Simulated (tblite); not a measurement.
# C2H6AlN (SMILES C#[C][AlH2-][NH3+]) at 3 levels

Wanted: a comparison of 3 runs (GFN1-xTB, GFN2-xTB, IPEA1-xTB) of C2H6AlN. 

The results are computed with tblite 0.8.0.

21 further runs of the same task are left out: 21 set aside as unsound or not needed.

## 1. The molecule

C2H6AlN: 10 atoms, total charge 0, spin state singlet. SMILES: `C#[C][AlH2-][NH3+]`. The Al3–H7 distance was set to 2.819 Å, away from the relaxed value. At this shape a bond of the SMILES string is far longer than usual.

Bond lengths: C1–C2 1.212 Å, C2–Al3 1.966 Å, Al3–N4 2.058 Å, C1–H5 1.057 Å, Al3–H6 1.565 Å, N4–H8 1.017 Å, N4–H9 1.017 Å, N4–H10 1.017 Å. Some angles: C1–C2–Al3 173.2°, C2–Al3–N4 97.0°, C2–C1–H5 178.4°, C2–Al3–H6 119.9°, N4–Al3–H6 97.8°, Al3–N4–H8 109.3°, Al3–N4–H9 112.7°, Al3–N4–H10 109.6°, H8–N4–H9 108.5°, H8–N4–H10 108.1°.

## 2. Energy and forces at GFN1-xTB (run 1)

File input.xyz:

```xyz
10

C     -1.245529     0.239898    -3.120911
C     -1.183549     0.265878    -1.910471
Al    -1.080609     0.539668     0.033499
N     -0.983029    -1.446942     0.560569
H     -1.302879     0.187668    -4.174931
H     -2.370869     0.910938     0.838529
H      1.348480     1.369320     1.199300
H     -0.169609    -1.871422     0.121179
H     -0.915739    -1.583682     1.565779
H     -1.812979    -1.929912     0.224279
```

File job.py:

```python
"""GFN1-xTB energy and gradient with ASE"""
import json
import numpy as np
from ase.io import read
from tblite.ase import TBLite
from ase.units import kJ, mol as mol_
from ase.units import Debye

system = read("input.xyz")
start = system.get_positions()

system.calc = TBLite(method="GFN1-xTB", accuracy=0.1)
print(f"Potential energy: {system.get_potential_energy() / (kJ / mol_):.6f} kJ/mol")
print(f"Dipole: {np.linalg.norm(system.get_dipole_moment()) / Debye:.4f} D")
print("Charges:", np.round(system.get_charges(), 4))
print("Forces (eV/angstrom):")
for a, F in zip(system, system.get_forces()):
    print(f"{a.symbol:<2} {F[0]:11.6f} {F[1]:11.6f} {F[2]:11.6f}")
json.dump(dict(energy=system.get_potential_energy(), forces=system.get_forces().tolist(), dipole=system.get_dipole_moment().tolist(), charges=system.get_charges().tolist(),
               symbols=system.get_chemical_symbols(), start=start.tolist(), final=system.positions.tolist()), open("results.json", "w"))
```

The run is started by

```bash
python job.py
```

The program printed:

```text
------------------------------------------------------------
  cycle        total energy    energy error   density error
------------------------------------------------------------
      1     -11.76988406128  -1.1954863E+01   5.4695284E-01
      2     -11.81918762759  -4.9303566E-02   2.9893279E-01
      3     -11.81801900800   1.1686196E-03   9.6545195E-02
      4     -11.82303741216  -5.0184042E-03   2.4325296E-02
      5     -11.82370095747  -6.6354530E-04   9.4984391E-03
      6     -11.82383483482  -1.3387735E-04   2.4800604E-03
      7     -11.82384445863  -9.6238171E-06   1.1150665E-03
      8     -11.82384761685  -3.1582156E-06   1.6295510E-04
      9     -11.82384766591  -4.9063075E-08   5.0455150E-05
     10     -11.82384767049  -4.5734048E-09   3.0144987E-05
     11     -11.82384767269  -2.2061286E-09   2.3537612E-06
     12     -11.82384767270  -1.1214141E-11   8.6972752E-07
------------------------------------------------------------

 total:                                   0.013 sec
Potential energy: -31043.507793 kJ/mol
Dipole: 7.2248 D
Charges: [-0.0519 -0.1519  0.2485 -0.4205  0.0504 -0.1158 -0.2397  0.227   0.2273
  0.2265]
Forces (eV/angstrom):
C     0.050995    0.009946    0.304406
C     0.192882    0.269613    0.190671
Al    1.163520    0.278997    0.540893
N     0.145589   -0.070024    0.033483
H    -0.054657   -0.044898   -0.284814
H     0.170700    0.239073    0.009635
H    -1.699592   -0.557375   -0.846856
H    -0.269302   -0.042615    0.230359
H     0.011153   -0.117334   -0.325162
H     0.288712    0.034616    0.147385
```

Wall time 1.8 s (1 thread of Intel Xeon at 2.50GHz (Skylake/Cascade Lake), shared host); peak memory 0.091 GiB.

## 3. Energy and forces at GFN2-xTB (run 2)

File run.py:

```python
# GFN2-xTB energy and gradient
import json
import numpy as np
from tblite.interface import Calculator

symbols = ["C", "C", "Al", "N", "H", "H", "H", "H", "H", "H"]
numbers = np.array([6, 6, 13, 7, 1, 1, 1, 1, 1, 1])
positions = np.array([
    [-1.245529, 0.239898, -3.120911],
    [-1.183549, 0.265878, -1.910471],
    [-1.080609, 0.539668, 0.033499],
    [-0.983029, -1.446942, 0.560569],
    [-1.302879, 0.187668, -4.174931],
    [-2.370869, 0.910938, 0.838529],
    [1.348480, 1.369320, 1.199300],
    [-0.169609, -1.871422, 0.121179],
    [-0.915739, -1.583682, 1.565779],
    [-1.812979, -1.929912, 0.224279],
]) / 0.529177210903

calc = Calculator("GFN2-xTB", numbers, positions, charge=0, uhf=0)
calc.set("verbosity", 0)
calc.set("accuracy", 0.1)
result = calc.singlepoint()

print(f"Total energy: {result.get('energy') * 2625.4996:.8f} kJ/mol")
eps = np.atleast_2d(result.get("orbital-energies")) * 27.211386
occ = np.atleast_2d(result.get("orbital-occupations"))
filled = occ.sum(axis=0) if eps.shape[0] == 1 else occ[0]
homo = np.nonzero(filled > 0.5)[0].max()
print("  MO   occupation   energy/eV")
for i in range(max(0, homo - 4), min(eps.shape[1], homo + 5)):
    print(f"{i + 1:4d} {filled[i]:10.4f} {eps[0, i]:12.4f}")
mu = result.get("dipole") * 2.541746
print(f"|mu|: {np.linalg.norm(mu):.4f} D, components " + " ".join(f"{c:.4f}" for c in mu))
q = result.get("charges")
g = result.get("gradient")
print("atom     charge      dE/dx        dE/dy        dE/dz   (Eh/bohr)")
for i, s in enumerate(symbols):
    print(f"{s:<2}{i + 1:<3} {q[i]:9.4f} {g[i, 0]:12.7f} {g[i, 1]:12.7f} {g[i, 2]:12.7f}")
print(f"gradient norm {np.linalg.norm(g):.6f} Eh/bohr")
out = {k: np.asarray(result.get(k)).tolist() for k in ("energy", "gradient", "charges", "dipole", "orbital-energies", "orbital-occupations")}
out.update(symbols=symbols, positions=(positions * 0.529177210903).tolist())
json.dump(out, open("results.json", "w"))
```

The run is started by

```bash
python run.py
```

The program printed:

```text
Total energy: -29361.12445168 kJ/mol
  MO   occupation   energy/eV
   7     2.0000     -12.3203
   8     2.0000     -11.1875
   9     2.0000     -11.1699
  10     2.0000     -10.9120
  11     2.0000      -8.9752
  12     0.0000      -6.2774
  13     0.0000      -5.5411
  14     0.0000      -5.0373
  15     0.0000      -4.0874
|mu|: 6.7846 D, components -2.6970 -6.2028 -0.5307
atom     charge      dE/dx        dE/dy        dE/dz   (Eh/bohr)
C 1     -0.0708    0.0002316    0.0001086    0.0000407
C 2     -0.1373   -0.0019809   -0.0013951    0.0000058
Al3      0.3212   -0.0268920   -0.0070015   -0.0130153
N 4     -0.3052   -0.0016408   -0.0039186   -0.0005397
H 5      0.0592   -0.0000168   -0.0000331   -0.0006869
H 6     -0.1457   -0.0034341   -0.0016103   -0.0010068
H 7     -0.3467    0.0347837    0.0132629    0.0156663
H 8      0.2092   -0.0010685   -0.0001357   -0.0004587
H 9      0.2069   -0.0011772    0.0000603   -0.0006573
H 10     0.2092    0.0011950    0.0006625    0.0006519
gradient norm 0.051171 Eh/bohr
```

It took 0.34 s on 1 thread of Intel Xeon at 2.50GHz (Skylake/Cascade Lake), shared host.

## 4. Energy and forces at IPEA1-xTB (run 3)

File job.py:

```python
"""IPEA1-xTB energy and gradient"""
import json
import numpy as np
from tblite.interface import Calculator
from tblite.interface import symbols_to_numbers

geometry = """
C     -1.245529     0.239898    -3.120911
C     -1.183549     0.265878    -1.910471
Al    -1.080609     0.539668     0.033499
N     -0.983029    -1.446942     0.560569
H     -1.302879     0.187668    -4.174931
H     -2.370869     0.910938     0.838529
H      1.348480     1.369320     1.199300
H     -0.169609    -1.871422     0.121179
H     -0.915739    -1.583682     1.565779
H     -1.812979    -1.929912     0.224279
"""
lines = [l.split() for l in geometry.strip().splitlines()]
symbols = [l[0] for l in lines]
numbers = np.array(symbols_to_numbers(symbols))
positions = np.array([l[1:4] for l in lines], float) / 0.5291772

calculator = Calculator("IPEA1-xTB", numbers, positions, charge=0, uhf=0)
calculator.set("verbosity", 0)
calculator.set("accuracy", 0.1)
calculator.add("spin-polarization", 1.0)
res = calculator.singlepoint()

print(f"total energy: {res.get('energy') * 627.5095:.8f} kcal/mol")
eps = np.atleast_2d(res.get("orbital-energies")) * 27.211386
occ = np.atleast_2d(res.get("orbital-occupations"))
filled = occ.sum(axis=0) if eps.shape[0] == 1 else occ[0]
homo = np.nonzero(filled > 0.5)[0].max()
print("  MO   occupation   energy/eV")
for i in range(max(0, homo - 4), min(eps.shape[1], homo + 5)):
    print(f"{i + 1:4d} {filled[i]:10.4f} {eps[0, i]:12.4f}")
mu = res.get("dipole") * 2.541746
print(f"dipole: {np.linalg.norm(mu):.4f} D, components " + " ".join(f"{c:.4f}" for c in mu))
q = res.get("charges")
g = res.get("gradient")
print("atom     charge      dE/dx        dE/dy        dE/dz   (Eh/bohr)")
for i, s in enumerate(symbols):
    print(f"{s:<2}{i + 1:<3} {q[i]:9.4f} {g[i, 0]:12.7f} {g[i, 1]:12.7f} {g[i, 2]:12.7f}")
print(f"gradient norm {np.linalg.norm(g):.6f} Eh/bohr")
out = {k: np.asarray(res.get(k)).tolist() for k in ("energy", "gradient", "charges", "dipole", "orbital-energies", "orbital-occupations")}
out.update(symbols=symbols, positions=(positions * 0.529177210903).tolist())
json.dump(out, open("results.json", "w"))
```

The run is started by

```bash
python job.py
```

The program printed:

```text
total energy: -8228.86540460 kcal/mol
  MO   occupation   energy/eV
   7     1.0000     -13.4266
   8     1.0000     -12.5280
   9     1.0000     -12.2360
  10     1.0000     -12.1608
  11     1.0000     -10.3112
  12     0.0000      -6.8658
  13     0.0000      -6.6511
  14     0.0000      -4.6816
  15     0.0000      -4.2041
dipole: 7.4353 D, components -3.3244 -6.6336 -0.4766
atom     charge      dE/dx        dE/dy        dE/dz   (Eh/bohr)
C 1     -0.0603   -0.0004768   -0.0005639    0.0039811
C 2     -0.0945   -0.0073556   -0.0097228   -0.0217626
Al3      0.1740   -0.0003714    0.0127694   -0.0123671
N 4     -0.2862   -0.0057644   -0.0363892    0.0067778
H 5      0.0799    0.0013349    0.0013557    0.0039373
H 6     -0.1069   -0.0208383   -0.0049337    0.0086510
H 7     -0.2257    0.0356568    0.0132483    0.0170751
H 8      0.1651   -0.0026579    0.0089366   -0.0018880
H 9      0.1710   -0.0014823    0.0077876   -0.0037689
H 10     0.1836    0.0019549    0.0075118   -0.0006356
gradient norm 0.069838 Eh/bohr
```

Run time: 0.53 s. Hardware: 1 thread of Intel Xeon at 2.50GHz (Skylake/Cascade Lake), shared host.

## 5. The series

| run | level | spin polarization | energy (Eh) | dipole moment (D) | largest force (eV/Å) | wall time |
| --- | --- | --- | --- | --- | --- | --- |
| 1 | GFN1-xTB | – | -11.823848 | 7.22 | 1.979 | 1.8 s |
| 2 | GFN2-xTB | – | -11.183062 | 6.78 | 2.077 | 0.34 s |
| 3 | IPEA1-xTB | 1 | -13.113531 | 7.44 | 2.144 | 0.53 s |

## 6. What came out

| quantity | value |
| --- | --- |
| run 3: total energy | -13.11353 Eh |
| run 3: dipole moment | 7.44 D |
| run 3: HOMO energy | -10.31 eV |
| run 3: LUMO energy | -6.87 eV |
| run 3: HOMO–LUMO gap | 3.45 eV |
| run 3: largest force on an atom | 2.144 eV/Å |

In words: The dipole moment (its size) runs from 6.78 D (GFN2-xTB) to 7.44 D (IPEA1-xTB). Force-field and semi-empirical energies have zeros of their own, so their totals don't compare. All runs together took 2.7 s, the longest 1.8 s.
